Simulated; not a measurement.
# CsSi2N3: one candidate of a structure search, part 2 of 3

Where does this trial cell of CsSi2N3 go when cell and atoms are let free?

DFT PBE, scalar-relativistic, plane waves, PAW. The steps go on from the part before.

## Step 5: Full relaxation

The end of the coarse run is made exact in the group found at a tolerance of 0.06 Å and reduced to its primitive cell.

Input file input.yaml:

```yaml
crystal:
  lattice:
    - [3.9318399709, 0.0, 0.0]
    - [0.0, 3.9318399709, 0.0]
    - [0.0, 0.0, 9.3710435226]
  atoms:
    - { symbol: Cs, position: [0.0, 0.0, 0.5], spin: 0.15 }
    - { symbol: Si, position: [0.5, 0.5, 0.0] }
    - { symbol: Si, position: [0.0, 0.0, 0.0] }
    - { symbol: "N", position: [0.0, 0.0, 0.173691994] }
    - { symbol: "N", position: [0.0, 0.0, 0.826308006] }
    - { symbol: "N", position: [0.5, 0.5, 0.5], spin: 2.33 }
basis:
  ecutwfc: 420
kpoints:
  mp_grid: { grid: [10, 10, 4] }
hamiltonian:
  xc: pbe
scf:
  occupations: { method: gaussian, width: 0.1 }
output:
  forces: true
  stress: true
  eigenvalues: true
  populations: true
  write_density: true
  write_potential: true
  elf: true
  volumetric_format: npy
magnetization:
  spin_polarized: true
relax:
  adjacent_minimum: "off"
  f_tol: 0.01
  max_steps: 80
  cell: { stress_tol: 0.05 }
```

The run is started by

```sh
dft run input.yaml --threads 1 --pin off --max-ram 2560MiB --backend cpu --events-out ev --progress --plain --runs-dir out
```

Log:

```text
Warning: RAYON_NUM_THREADS=1 ignored (pool sized by the plan → 1); use --threads N
Engine: dft, aarch64-unknown-linux-gnu
Pseudopotentials: kind: paw
Pseudopotential: Cs, paw, valence charge 9, recommended cutoff 420 eV (normal), Cs.paw
Pseudopotential: Si, paw, valence charge 4, recommended cutoff 420 eV (normal), Si.paw
Pseudopotential: N, paw, valence charge 5, recommended cutoff 420 eV (normal), N.paw
Functional definition: PBE
  parameter kappa = 0.804
  parameter beta = 0.06672455060314922
  exchange = pbe_x(kappa = kappa, mu = beta*pi^2/3)
  correlation = pbe_c(beta = beta)
Crystal: 6 atoms, lattice volume = 144.870 Å³
Basis set: ecut = 420 eV, 2847 PW (Γ), exchange–correlation on 54×54×128 points (8 copies of the dense FFT grid, shifted against one another)
Bands: 24, of which v1, the nominal top of the filled ones, is band 16 counted from 1 (15 counted from 0)
Symmetry: 16 space group operations
Space group: P4/mmm (ITA 123), of the structure as read, at distance tolerance 5.3e-5 Å
Magnetic group: BNS 123.339 (UNI 999), of the structure as read, at distance tolerance 5.3e-5 Å
k-points: 63 of 400
Non-local potential: Cs, projectors of the file, l = 0: 3, l = 1: 2, l = 2: 2, l = 3: 2
Non-local potential: Si, projectors of the file, l = 0: 2, l = 1: 2, l = 2: 2
Non-local potential: N, projectors of the file, l = 0: 2, l = 1: 2, l = 2: 1
PAW form: soft (Blöchl's): semilocal exchange-correlation on the pseudo side does not see the compensation charge
PAW one-centre angular grid: Cs, 194 points (default); XC on 64 Gauss nodes
PAW one-centre angular grid: Si, 110 points (default); XC on 64 Gauss nodes
PAW one-centre angular grid: N, 110 points (default); XC on 64 Gauss nodes
Initial density: superposition of atomic densities (chi_scale 0.1, normalization cell, long waves kept (reshape's long-wave potential 0.39 eV rms))
Starting moments: Σ|m| = 2.48 μB on 2 of 6 sites
Initial wavefunctions: pseudopotential atomic-orbital guess
Functional: x = pbe(κ = 0.804, μ = 0.2195149727645171), c = pbe(β = 0.06672455060314922)
SCF iter   1: F=—  HF=-8088.487092 eV  |F-HF|=—  |Δ(HF+E_count)|=         —  Δρ=4.28e-2 (↑2.28e-2 ↓4.28e-2)  dr2=2.78e1  dr2_m=4.51e-1  M=1.362 μB ∫|m|=1.472 μB  β_m=0.30  ethr=3.10e-3  ⟨swp⟩=7.5  Hψ=17501  notcnv=0
preconditioner: auto → Kerker (q_TF=auto, 2.121 Å⁻¹)  [metal: Δε(μ)=0.002 eV  Ē_g=9.711 eV  σ=0.100 eV  W_gap=0.01  n_scr=26 (ndim 8)  ℏωp=16.9 eV  f_vac=0.000  D(μ)=9.52/eV (n_scr^D=86)]
spin=Collinear: Kerker preconditioning applied to the charge; magnetization (m = ρ↑ − ρ↓) channel mixes plain (no charge-response kernel on spin).
SCF iter   2: F=—  HF=-8086.869710 eV  |F-HF|=—  |Δ(HF+E_count)|=    1.62e0  Δρ=2.05e-2 (↑1.79e-2 ↓2.05e-2)  dr2=9.64e0  dr2_m=4.95e-2  M=1.990 μB ∫|m|=2.003 μB  β_m=0.30  ethr=3.10e-3  ⟨swp⟩=2.9  Hψ=6220  notcnv=0  defer=272
SCF iter   3: F=—  HF=-8085.840069 eV  |F-HF|=—  |Δ(HF+E_count)|=    1.03e0  Δρ=1.89e-2 (↑1.42e-2 ↓1.89e-2)  dr2=7.03e0  dr2_m=4.99e-2  M=1.826 μB ∫|m|=1.853 μB  β_m=0.30  ethr=3.10e-3  ⟨swp⟩=3.1  Hψ=6007  notcnv=0  defer=276
SCF iter   4: F=—  HF=-8085.347318 eV  |F-HF|=—  |Δ(HF+E_count)|=   4.93e-1  Δρ=9.89e-3 (↑8.44e-3 ↓9.89e-3)  dr2=1.73e0  dr2_m=2.62e-2  M=2.198 μB ∫|m|=2.208 μB  β_m=1.00  ethr=3.10e-3  ⟨swp⟩=1.9  Hψ=4253  notcnv=0  defer=264
SCF iter   5: F=—  HF=-8085.034116 eV  |F-HF|=—  |Δ(HF+E_count)|=   3.13e-1  Δρ=8.57e-3 (↑5.90e-3 ↓8.57e-3)  dr2=2.54e-1  dr2_m=3.86e-2  M=2.445 μB ∫|m|=2.456 μB  β_m=1.00  ethr=3.10e-3  ⟨swp⟩=2.4  Hψ=5188  notcnv=0  defer=293
SCF iter   6: F=—  HF=-8084.995614 eV  |F-HF|=—  |Δ(HF+E_count)|=   3.85e-2  Δρ=5.35e-3 (↑5.35e-3 ↓2.83e-3)  dr2=1.07e-1  dr2_m=3.56e-3  M=2.430 μB ∫|m|=2.440 μB  β_m=1.00  ethr=7.92e-4  ⟨swp⟩=2.2  Hψ=5775  notcnv=0  defer=317
SCF iter   7: F=—  HF=-8085.002040 eV  |F-HF|=—  |Δ(HF+E_count)|=   6.43e-3  Δρ=3.28e-3 (↑3.28e-3 ↓1.83e-3)  dr2=4.76e-2  dr2_m=2.21e-3  M=2.454 μB ∫|m|=2.461 μB  β_m=1.00  ethr=3.36e-4  ⟨swp⟩=2.3  Hψ=3754  notcnv=0  defer=317
SCF iter   8: F=—  HF=-8085.009986 eV  |F-HF|=—  |Δ(HF+E_count)|=   7.95e-3  Δρ=1.55e-3 (↑1.55e-3 ↓1.08e-3)  dr2=6.98e-3  dr2_m=1.23e-3  M=2.484 μB ∫|m|=2.490 μB  β_m=1.00  ethr=1.49e-4  ⟨swp⟩=1.9  Hψ=3484  notcnv=0  defer=317
SCF iter   9: F=—  HF=-8085.019995 eV  |F-HF|=—  |Δ(HF+E_count)|=   1.00e-2  Δρ=3.02e-3 (↑8.01e-4 ↓3.02e-3)  dr2=6.56e-2  dr2_m=2.89e-3  M=2.561 μB ∫|m|=2.568 μB  β_m=1.00  ethr=2.18e-5  ⟨swp⟩=2.1  Hψ=4214  notcnv=0  defer=317
SCF iter  10: F=—  HF=-8085.016661 eV  |F-HF|=—  |Δ(HF+E_count)|=   3.33e-3  Δρ=8.43e-4 (↑8.43e-4 ↓5.88e-4)  dr2=5.16e-3  dr2_m=4.03e-4  M=2.517 μB ∫|m|=2.524 μB  β_m=0.30  ethr=2.18e-5  ⟨swp⟩=2.0  Hψ=5237  notcnv=0  defer=330
SCF iter  11: F=—  HF=-8085.018237 eV  |F-HF|=—  |Δ(HF+E_count)|=   1.58e-3  Δρ=1.04e-3 (↑5.86e-4 ↓1.04e-3)  dr2=9.05e-4  dr2_m=7.80e-4  M=2.495 μB ∫|m|=2.502 μB  β_m=0.30  ethr=1.61e-5  ⟨swp⟩=1.0  Hψ=2711  notcnv=0  defer=330
Mixer restart at iter 11: flushing history
spin-set hold released at iteration 11 (site moments contracting): the magnetisation degrees of freedom join the quasi-Newton model from the next iteration; the mixer history was flushed
SCF iter  12: F=—  HF=-8085.019235 eV  |F-HF|=—  |Δ(HF+E_count)|=   9.98e-4  Δρ=7.31e-4 (↑4.39e-4 ↓7.31e-4)  dr2=4.66e-4  dr2_m=4.09e-4  M=2.496 μB ∫|m|=2.502 μB  β_m=0.65  ethr=2.83e-6  ⟨swp⟩=1.7  Hψ=2782  notcnv=0  defer=330
SCF iter  13: F=—  HF=-8085.020311 eV  |F-HF|=—  |Δ(HF+E_count)|=   1.08e-3  Δρ=1.18e-4 (↑8.15e-5 ↓1.18e-4)  dr2=1.58e-4  dr2_m=6.86e-6  M=2.495 μB ∫|m|=2.501 μB  β_m=0.73  ethr=1.46e-6  ⟨swp⟩=2.1  Hψ=4155  notcnv=0  defer=330
SCF iter  14: F=—  HF=-8085.020316 eV  |F-HF|=—  |Δ(HF+E_count)|=   4.83e-6  Δρ=4.79e-5 (↑4.79e-5 ↓3.62e-5)  dr2=4.13e-5  dr2_m=2.46e-7  M=2.496 μB ∫|m|=2.502 μB  β_m=0.86  ethr=4.93e-7  ⟨swp⟩=1.0  Hψ=2692  notcnv=0  defer=330
SCF iter  15: F=—  HF=-8085.019814 eV  |F-HF|=—  |Δ(HF+E_count)|=   5.02e-4  Δρ=5.29e-5 (↑3.56e-5 ↓5.29e-5)  dr2=1.13e-5  dr2_m=1.02e-6  M=2.498 μB ∫|m|=2.504 μB  β_m=0.93  ethr=1.29e-7  ⟨swp⟩=2.7  Hψ=4767  notcnv=0  defer=330
SCF iter  16: F=—  HF=-8085.019816 eV  |F-HF|=—  |Δ(HF+E_count)|=   2.25e-6  Δρ=4.89e-5 (↑3.67e-5 ↓4.89e-5)  dr2=1.74e-5  dr2_m=2.49e-7  M=2.496 μB ∫|m|=2.503 μB  β_m=0.76  ethr=3.54e-8  ⟨swp⟩=2.0  Hψ=4556  notcnv=0  defer=330
SCF iter  17: F=—  HF=-8085.019816 eV  |F-HF|=—  |Δ(HF+E_count)|=   5.98e-7  Δρ=9.16e-6 (↑6.56e-6 ↓9.16e-6)  dr2=1.25e-6  dr2_m=1.05e-8  M=2.498 μB ∫|m|=2.504 μB  β_m=0.79  ethr=3.54e-8  ⟨swp⟩=2.4  Hψ=3864  notcnv=0  defer=330
SCF iter  18: F=—  HF=-8085.019816 eV  |F-HF|=—  |Δ(HF+E_count)|=   7.14e-8  Δρ=3.03e-6 (↑3.03e-6 ↓2.23e-6)  dr2=1.00e-7  dr2_m=2.75e-9  M=2.497 μB ∫|m|=2.503 μB  β_m=0.90  ethr=3.89e-9  ⟨swp⟩=1.0  Hψ=2692  notcnv=0  defer=330
SCF iter  19: F=-8085.019816 eV  HF=-8085.019816 eV  |F-HF|=5.67e-10  |Δ(HF+E_count)|=   5.79e-8  Δρ=5.93e-7 (↑4.90e-7 ↓5.93e-7)  dr2=3.88e-9  dr2_m=3.30e-11  M=2.497 μB ∫|m|=2.503 μB  ethr=3.13e-10  ⟨swp⟩=16.2  Hψ=24745  notcnv=0
SCF 1 converged in 19 iterations: F = -8085.019816 eV  dr2 = 3.88e-9
relax step   1: F+E_penalty+E_count = -8085.01981596 eV  Δ(F+E_penalty+E_count) = +0.000e0 eV  max|allowed force component| = 1.282e-2 eV/Å  Δτ_max = 0.0000 Å  P = +0.222 GPa  Ω = 144.870 Å³  (19 SCF iters, dr2 threshold 1.00e-7 eV, accepted)
[... 22 lines left out ...]
relax step   2: F+E_penalty+E_count = -8085.01817480 eV  Δ(F+E_penalty+E_count) = +1.641e-3 eV  max|allowed force component| = 3.698e-2 eV/Å  Δτ_max = 0.0124 Å  P = -0.071 GPa  Ω = 146.867 Å³  energy of the carried Pulay correction = -2.277e-3 eV  (11 SCF iters, dr2 threshold 1.44e-7 eV, accepted)
[... 13 lines left out ...]
relax step   3: F+E_penalty+E_count = -8085.01930428 eV  Δ(F+E_penalty+E_count) = -1.129e-3 eV  max|allowed force component| = 8.541e-3 eV/Å  Δτ_max = 0.0054 Å  P = +0.008 GPa  Ω = 146.194 Å³  energy of the carried Pulay correction = -1.513e-3 eV  (7 SCF iters, dr2 threshold 8.55e-8 eV, accepted)
[... 13 lines left out ...]
relax step   4: F+E_penalty+E_count = -8085.02086494 eV  Δ(F+E_penalty+E_count) = -1.561e-3 eV  max|allowed force component| = 8.274e-3 eV/Å  Δτ_max = 0.0000 Å  P = +0.025 GPa  Ω = 146.194 Å³  stress off target by 3.90e-2 GPa  SCF on the basis re-selected at this cell (its energy is not comparable with the rows above)  (7 SCF iters)
basis re-selected at this cell: Δ(F+E_penalty+E_count) = -1.561e-3 eV, ΔP = +0.017 GPa vs the last step (what re-selecting the basis moved, of the pressure what is left beyond the Pulay correction that the steps carried, after the strain that the cell walked since its last selection, with what the two solves' SCF thresholds leave and, on support functions, any second-order correction that the steps lacked; it is no measure of the basis error at this ecutwfc). This SCF's stress stands 3.90e-2 GPa from its target on what of the cell is left free (relax.cell.stress_tol is 5.00e-2 GPa) and its largest allowed force component is 8.27e-3 eV/Å (relax.f_tol is 1.00e-2 eV/Å): within both
SCF converged after 7 iterations
Magnetization: 2.4945 μB (17.2473 up, 14.7527 down)
Absolute magnetization: 2.4997 μB (∫|ρ↑−ρ↓|, with the PAW one-centre terms)
Spin contamination: 0.0456 ħ² per cell (⟨S²⟩ above its minimum at these occupations)
Per-site moments (μB) at R_I (Å): [(0.13101012742046378, 1.1495614259438185), (-0.0008520570994861436, 1.1495614259438185), (0.00018770855882009282, 0.6714611923726865), (0.0036693440796646223, 0.6714611923726865), (0.003669344079664652, 0.6714611923726873), (2.1255792622055973, 1.1495614259438185)]
Free energy (F): -8085.020865 eV
Harris-Foulkes:  -8085.020865 eV  (|F-HF|=3.18e-11)
Internal energy: -8085.008176 eV  (E = F + TS)
E sigma→0 (E₀):  -8085.014520 eV
Entropy (-TS):   -0.012689 eV (-2.115 meV/atom)
Fermi energy:    2.807125 eV
--- Per-component energies (eV) ---
  E_band       = -122.829406
  E_kinetic    = 592.600284
  E_local      = -1225.281476  (includes V_loc(G=0)·N_el)
  E_nonlocal   = 224.158502
  E_hartree    = 401.861215
  E_xc         = -457.748369
  E_vxc        = -438.747314  (∫ρ·V_xc dr)
  E_paw        = -6470.450549  (= ΣΔE_a)
  E_vpaw       = -79.282037  (= ΣTr[D̂ρ^β])
  E_aug_tail   = 0.000270  (compensation charges beyond the density's cutoff)
  E_ewald      = -1150.148053
  E_smearing   = -0.012689  (= −TS)
  E_closure    = 0.000000  (closes the sum)
  Σ components = -8085.020865   (vs F -8085.020865, Δ=0.00e0)
--- Forces (eV/Å), atoms counted from 1 ---
  atom   1  Cs     0.00000000    -0.00000000     0.00000000
  atom   2  Si     0.00000000     0.00000000     0.00000000
  atom   3  Si     0.00000000     0.00000000     0.00000000
  atom   4  N     -0.00000000    -0.00000000     0.00827450
  atom   5  N      0.00000000     0.00000000    -0.00827450
  atom   6  N     -0.00000000     0.00000000     0.00000000
  max |Σ_I F_I| component: 9.66e-30 eV/Å
--- Stress (GPa, compression-positive) ---
        0.018153       0.000000      -0.000000
        0.000000       0.018153       0.000000
       -0.000000       0.000000       0.039023
  P = ⅓ Tr σ = 0.0251 GPa (0.251 kbar)
--- Band table (eV; the first three rows and the last of 126) ---
  k-point 0 ↑: bands = ["-17.6802", "-11.5744", "-11.0304", "-10.4207", "-4.8217", "-4.5113", "-4.3981", "-4.3981", "-0.6680", "0.1608", "0.1608", "0.3328", "0.9067", "1.3007", "1.3007", "2.1467", "2.1467", "3.3365", "4.8040", "4.8040", "6.5758", "6.6503", "7.2411", "8.4006"]
  k-point 1 ↑: bands = ["-17.6802", "-11.5788", "-11.0305", "-10.4116", "-4.9428", "-4.3988", "-4.3980", "-4.3980", "-0.5267", "0.1587", "0.1587", "0.3385", "0.7188", "1.3004", "1.3004", "2.1541", "2.1541", "3.3146", "4.7968", "4.7968", "6.6582", "6.6918", "7.2284", "8.5920"]
  k-point 2 ↑: bands = ["-17.6801", "-11.5833", "-11.0306", "-10.4026", "-5.0265", "-4.3980", "-4.3980", "-4.3239", "-0.3285", "0.1566", "0.1566", "0.3516", "0.4681", "1.3000", "1.3000", "2.1616", "2.1616", "3.2938", "4.7895", "4.7895", "6.6665", "6.8048", "7.2154", "8.9349"]
  k-point 62 ↓: bands = ["-17.2037", "-11.2012", "-10.2481", "-7.9711", "-5.2179", "-5.2179", "-4.1036", "-3.5410", "-1.7270", "-1.7270", "-1.1311", "0.6678", "1.4855", "1.4855", "3.7678", "3.8671", "4.0338", "4.0338", "4.5238", "4.5238", "5.7012", "8.6592", "8.6592", "11.4449"]
--- Relaxed structure (3 steps of the walk, 3 accepted, 1 SCFs on fresh bases) ---
  F+E_penalty+E_count = -8085.02086494 eV   max|allowed force component| = 8.274e-3 eV/Å   (the final SCF, on the basis selected at the relaxed cell)
  cell:  # Å, volume = 146.1938 Å³
    - [3.9411523863047337, -1.0813618451939674e-34, -1.2075207271332636e-33]
    - [-3.6045394839798914e-35, 3.9411523863047337, -1.4361837006482379e-34]
    - [-2.7061537192485887e-33, -3.422962293692411e-34, 9.412011137973693]
  atoms:
    - { symbol: Cs, position: [-2.1175973530707923e-33, -9.139451903077279e-35, 0.49999999999999994] }
    - { symbol: Si, position: [0.49999999999999994, 0.49999999999999994, 1.0691058840368783e-50] }
    - { symbol: Si, position: [2.158374595789156e-33, -1.8518078209898814e-35, -3.2944368572595385e-83] }
    - { symbol: N, position: [2.2105504919659655e-33, -4.6220453523576974e-36, 0.17294759695032783] }
    - { symbol: N, position: [2.002373090946967e-33, -4.6220453523576894e-36, 0.827052403049672] }
    - { symbol: N, position: [0.49999999999999994, 0.49999999999999994, 0.49999999999999994] }
--- Löwdin populations: 6 sites ---
  site symbol       q [e]    m [muB]
     0     Cs      8.0505     0.1138
     1     Si      3.5951    -0.0039
     2     Si      3.1533     0.0002
     3      N      5.6944     0.0044
     4      N      5.6944     0.0044
     5      N      5.4673     2.3772
  spilling = 0.010781 (of n_electrons = 32.000000)
```

Wall time 2.8 min (1 thread of Arm Neoverse V1, shared host); peak memory 0.63 GiB.

Step by step:

```
step  E - E(step 1) (eV/cell)  largest force component (eV/Å)  pressure (GPa)  volume (Å³)
   1                   0.0000                          0.0128            0.22       144.87
   2                   0.0016                          0.0370           -0.07       146.87
   3                   0.0005                          0.0085            0.01       146.19
   4                  -0.0010                          0.0083            0.03       146.19
```

Step 1 is the start. Step 4 repeats the geometry before it on a plane-wave basis chosen anew for that cell, so its energy need not be comparable with the rows above. The walk judges its steps with a correction for the finite basis (Pulay term) that this column leaves out, so accepted steps can climb here and lower ones be refused.

|  | before | after | change |
| --- | --- | --- | --- |
| a (Å) | 3.932 | 3.941 | +0.2 % |
| b (Å) | 3.932 | 3.941 | +0.2 % |
| c (Å) | 9.371 | 9.412 | +0.4 % |
| volume (Å³/atom) | 24.15 | 24.37 | +0.9 % |
| shortest distance (Å) | 1.628 | 1.628 | 0.0 % |
| space group (0.01 Å) | P4/mmm | P4/mmm | same |

The run keeps the 16 symmetry operations of the start, so it could not have lowered the symmetry.

Per atom:

```tsv
atom	moment in the atom's sphere (μB)	Löwdin electrons
Cs1	0.13	8.05
Si2	0.00	3.60
Si3	0.00	3.15
N4	0.00	5.69
N5	0.00	5.69
N6	2.13	5.47
```

The Löwdin counts miss 0.34 of the 32 electrons, which the atomic orbitals do not span, so they are no charges.

Density in a lattice plane of the grid's cell (edges 3.94 and 9.41 Å, at 1.000 of the third edge), which holds Cs and Si and N.

Ten even steps from ' ' (-0.06 e/Å³) to '@' (3.72 e/Å³):
```
......          ....
==--..          ..--
@@**..          ..**
@@**..          ..**
::..              ..
                    
                    
::....          ....
::--::          ::--
  ..--..      ..--..
::--::          ::--
::....          ....
                    
                    
::..              ..
@@**..          ..**
@@**..          ..**
==--..          ..--
......          ....
                    
```
Columns run along the first of these edges and rows up along the second, over one cell in 10 and 20 even steps from the bottom left corner. Atoms in the plane (fractional): Cs at (1.00, 0.50), Si at (0.00, 1.00), N at (0.00, 0.17), N at (0.00, 0.83).

ELF in the same plane.

Ten even steps from ' ' (0.00) to '@' (0.90):
```
==++**==..  ..==**++
@@@@##--..  ..--##@@
::##%%==..  ..==%%##
++%%%%++      ++%%%%
@@@@%%==      ==%%@@
--::..          ..::
----..          ..--
@@@@%%++      ++%%@@
==##@@%%..  ..%%@@##
  ::@@%%::  ::%%@@::
==##@@%%..  ..%%@@##
@@@@%%++      ++%%@@
----..          ..--
--::..          ..::
@@@@%%==      ==%%@@
++%%%%++      ++%%%%
::##%%==..  ..==%%##
@@@@##--..  ..--##@@
==++**==..  ..==**++
**..====::..::====..
```
Columns run along the first of these edges and rows up along the second, over one cell in 10 and 20 even steps from the bottom left corner. Atoms in the plane (fractional): Cs at (1.00, 0.50), Si at (0.00, 1.00), N at (0.00, 0.17), N at (0.00, 0.83).

Both are smooth fields of the valence electrons: close to the nuclei they are not physical.

Spin density (up less down) in a lattice plane of the grid's cell (edges 3.94 and 9.41 Å, at 1.000 of the third edge), which holds Cs and Si and N.

Values in e/Å³, 12 rows by 6 columns:
```
 0.00  0.00  0.00  0.00  0.00  0.00
 0.00  0.00  0.00  0.00  0.00  0.00
 0.00  0.00  0.00  0.00  0.00  0.00
 0.00  0.00  0.00  0.00  0.00  0.00
 0.01  0.01  0.00  0.00  0.00  0.01
-0.01  0.04  0.01  0.00  0.01  0.04
 0.01  0.01  0.00  0.00  0.00  0.01
 0.00  0.00  0.00  0.00  0.00  0.00
 0.00  0.00  0.00  0.00  0.00  0.00
 0.00  0.00  0.00  0.00  0.00  0.00
 0.00  0.00  0.00  0.00  0.00  0.00
 0.00  0.00  0.00  0.00  0.00  0.00
```
Columns run along the first of these edges and rows up along the second, over one cell in 6 and 12 even steps from the bottom left corner. Atoms in the plane (fractional): Cs at (1.00, 0.50), Si at (0.00, 1.00), N at (0.00, 0.17), N at (0.00, 0.83).

The highest ELF values outside the cores: 0.91 beside N, off the lines to its neighbours, 0.5 Å from N; 0.87 in the shell around N, 0.6 Å from N; 0.87 in the shell around Si, 0.8 Å from Si.

(Part 2 of 3 ends here.)
